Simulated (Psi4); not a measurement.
**SiHBr (SMILES [SiH]Br) at B2PLYP/pcseg-3 (density fitting, density fitting for correlation, sweep point 4)**

Aim: the energy change on altering one bond length of SiHBr at B2PLYP/pcseg-3 (density fitting, density fitting for correlation, sweep point 4), from 2 runs. The job is set up through a Python script.

Program for the calculation: Psi4 1.11.

2 further runs of the same task are left out: 2 that didn't finish.

## 1. The structure to begin with

The species is SiHBr (3 atoms), meant as a singlet with charge 0. SMILES: `[SiH]Br`. The coordinates come from a PBE0-D4/def2-TZVP relaxation.

Bond lengths: Si1–Br2 2.245 Å, Si1–H3 1.527 Å. Angles: Br2–Si1–H3 94.0°.

## 2. The energy at B2PLYP/pcseg-3 (density fitting, density fitting for correlation, sweep point 4)

Input file calc.py:

```python
import psi4

psi4.set_memory('1600 MB')
psi4.set_num_threads(1)
psi4.core.set_output_file('brhsi.out', False)

m = psi4.geometry("""
0 1
Si    -1.18051191     0.98624806    -0.55954791
Br     2.53393376     0.75872504     1.47663199
H     -1.37401987    -1.86761633    -0.94221745
units bohr
symmetry c1
""")

psi4.set_options({
    'reference': 'rks',
    'puream': True,
    'scf_type': 'df',
    'dft_radial_points': 99,
    'dft_spherical_points': 590,
    'num_frozen_docc': 14,
})

e_tot, wfn = psi4.energy('b2plyp/pcseg-3', return_wfn=True)
print('E =', round(e_tot, 9))
```

Command:

```
$ python calc.py
```

brhsi.out (excerpt; [...] marks lines left out):

```text
[...]
  Running in c1 symmetry.
[...]
  Nuclear repulsion =  126.973584238758761
[...]
  Multiplicity = 1
[...]
  Nalpha       = 25
  Nbeta        = 25
[...]
    Number of basis functions: 165
[...]
   @DF-RKS iter   1: -2863.37060387210477   -1.63217e+00   9.00580e-03 ADIIS/DIIS
[...]
   @DF-RKS iter   8: -2863.67342204454917   -7.32225e-08   3.52904e-07 DIIS
[...]
    Orbital Energies [Eh]
    ---------------------
    Doubly Occupied:
       1A   -485.747563     2A    -67.252609     3A    -63.534764
       4A    -57.153843     5A    -57.153192     6A    -57.152395
       7A     -9.156359     8A     -6.891966     9A     -6.889418
      10A     -6.886793    11A     -5.675320    12A     -3.929314
      13A     -3.926432    14A     -3.923067    15A     -2.853440
      16A     -2.852762    17A     -2.850327    18A     -2.847876
      19A     -2.847515    20A     -0.880946    21A     -0.571975
      22A     -0.416745    23A     -0.370271    24A     -0.366742
      25A     -0.290249
[...]
  @DF-RKS Final Energy: -2863.67342204454917
   => Energetics <=
    Nuclear Repulsion Energy =            126.9735842387587610
    One-Electron Energy =               -4238.6377254391754832
    Two-Electron Energy =                1301.5539198224689699
    DFT Exchange-Correlation Energy =     -53.5632006666014320
    Empirical Dispersion Energy =           0.0000000000000000
    VV10 Nonlocal Energy =                  0.0000000000000000
    Total Energy =                      -2863.6734220445491701
[...]
 Multipole Moments:
 ------------------------------------------------------------------------------------
     Multipole            Electronic (a.u.)      Nuclear  (a.u.)        Total (a.u.)
 ------------------------------------------------------------------------------------
 L = 1.  Multiply by 2.5417464519 to convert [e a0] to [Debye]
 Dipole X            :          6.3551330           -6.8355258           -0.4803928
 Dipole Y            :          1.0935763           -1.1682352           -0.0746589
 Dipole Z            :         -0.0000000           -0.0000000           -0.0000000
 Magnitude           :                                                    0.4861597
[...]
```

On the terminal:

```text
E = -2863.819090889
```

Run time: 33 s. Hardware: 1 thread of Intel Xeon Platinum 8259CL at 2.50GHz (Skylake/Cascade Lake), shared host; peak memory 1 GiB.

## 3. The distorted shape, same level

Input file job.py:

```python
import psi4

psi4.set_memory('1600 MB')
psi4.set_num_threads(1)
psi4.set_output_file('psi4.out', False)

molecule = psi4.geometry("""
0 1
Si    -1.08376171     2.41312546    -0.36822069
Br     2.63068396     2.18560243     1.66795920
H     -1.37401987    -1.86761633    -0.94221745
units bohr
symmetry c1
""")

psi4.set_options({
    'basis': 'pcseg-3',
    'puream': True,
    'scf_type': 'df',
    'dft_radial_points': 99,
    'dft_spherical_points': 590,
    'num_frozen_docc': 14,
})

E = psi4.energy('b2plyp', molecule=molecule)
print(f'total energy {E:.8f} hartree = {E * 27.211386:.5f} eV')
for k, v in sorted(psi4.core.scalar_variables().items()):
    print(f'{k:45s} {v:18.10f}')
```

Command:

```
$ python job.py
```

psi4.out (excerpt; [...] marks lines left out):

```text
[...]
  Running in c1 symmetry.
[...]
  Nuclear repulsion =  124.329149668279982
[...]
  Multiplicity = 1
[...]
  Nalpha       = 25
  Nbeta        = 25
[...]
    Number of basis functions: 165
[...]
   @DF-RKS iter   1: -2863.29852729851609   -1.70091e+00   9.02551e-03 ADIIS/DIIS
[...]
   @DF-RKS iter   8: -2863.60738480664713   -2.37054e-07   8.33649e-07 DIIS
[...]
    Orbital Energies [Eh]
    ---------------------
    Doubly Occupied:
       1A   -485.763410     2A    -67.301150     3A    -63.550465
       4A    -57.169543     5A    -57.168843     6A    -57.168155
       7A     -9.171961     8A     -6.907498     9A     -6.904818
      10A     -6.902546    11A     -5.717940    12A     -3.970833
      13A     -3.968026    14A     -3.966374    15A     -2.868912
      16A     -2.868155    17A     -2.866045    18A     -2.863464
      19A     -2.863188    20A     -0.895107    21A     -0.552578
      22A     -0.388803    23A     -0.383427    24A     -0.376301
      25A     -0.274621
[...]
  @DF-RKS Final Energy: -2863.60738480664713
   => Energetics <=
    Nuclear Repulsion Energy =            124.3291496682799817
    One-Electron Energy =               -4232.4364148012436999
    Two-Electron Energy =                1298.0051106392472775
    DFT Exchange-Correlation Energy =     -53.5052303129302587
    Empirical Dispersion Energy =           0.0000000000000000
    VV10 Nonlocal Energy =                  0.0000000000000000
    Total Energy =                      -2863.6073848066466780
[...]
 Multipole Moments:
 ------------------------------------------------------------------------------------
     Multipole            Electronic (a.u.)      Nuclear  (a.u.)        Total (a.u.)
 ------------------------------------------------------------------------------------
 L = 1.  Multiply by 2.5417464519 to convert [e a0] to [Debye]
 Dipole X            :          6.7328848           -6.9300562           -0.1971714
 Dipole Y            :          2.7441115           -1.9314596            0.8126520
 Dipole Z            :         -0.0000000            0.0000000           -0.0000000
 Magnitude           :                                                    0.8362295
[...]
```

Standard output:

```text
total energy -2863.75646549 hartree = -77926.78259 eV
B2PLYP DOUBLE-HYBRID CORRECTION ENERGY             -0.1490806804
B2PLYP TOTAL ENERGY                             -2863.7564654871
CURRENT ENERGY                                  -2863.7564654871
CURRENT REFERENCE ENERGY                        -2863.6073848066
DD SOLVATION ENERGY                                 0.0000000000
DFT FUNCTIONAL TOTAL ENERGY                     -2863.6073848066
DFT TOTAL ENERGY                                -2863.7564654871
DFT VV10 ENERGY                                     0.0000000000
DFT XC ENERGY                                     -53.5052303129
DOUBLE-HYBRID CORRECTION ENERGY                    -0.1490806804
GRID ELECTRONS ALPHA                               24.9999999442
GRID ELECTRONS BETA                                24.9999999442
GRID ELECTRONS TOTAL                               49.9999998884
NUCLEAR REPULSION ENERGY                          124.3291496683
ONE-ELECTRON ENERGY                             -4232.4364148012
PCM POLARIZATION ENERGY                             0.0000000000
PE ENERGY                                           0.0000000000
SCF ITERATION ENERGY                            -2863.6073848066
SCF ITERATIONS                                      8.0000000000
SCF TOTAL ENERGY                                -2863.6073848066
TWO-ELECTRON ENERGY                              1298.0051106392
XC GRID RADIAL POINTS                              99.0000000000
XC GRID SPHERICAL POINTS                          590.0000000000
XC GRID TOTAL POINTS                           168922.0000000000
```

Wall time 29 s (1 thread of Intel Xeon Platinum 8259CL at 2.50GHz (Skylake/Cascade Lake), shared host); peak memory 0.98 GiB.

## 4. Results

At B2PLYP/pcseg-3 (density fitting, density fitting for correlation, sweep point 4), 14 core orbitals frozen:

```
                                                          quantity           value
                                         first shape: total energy  -2863.81909 Eh
                    first shape: HOMO energy (SCF part's orbitals)        -7.90 eV
                    first shape: LUMO energy (SCF part's orbitals)        -1.90 eV
                  first shape: HOMO–LUMO gap (SCF part's orbitals)         6.00 eV
                                     distorted shape: total energy  -2863.75647 Eh
                distorted shape: HOMO energy (SCF part's orbitals)        -7.47 eV
                distorted shape: LUMO energy (SCF part's orbitals)        -2.27 eV
              distorted shape: HOMO–LUMO gap (SCF part's orbitals)         5.20 eV
energy change with the Si1–H3 bond stretched from 1.527 to 2.291 Å        1.704 eV
```

**Reading.** With the Si1–H3 bond stretched from 1.527 to 2.291 Å the energy rises by 1.70 eV (164 kJ/mol). The first shape isn't relaxed at this level, so the change isn't measured from a minimum.
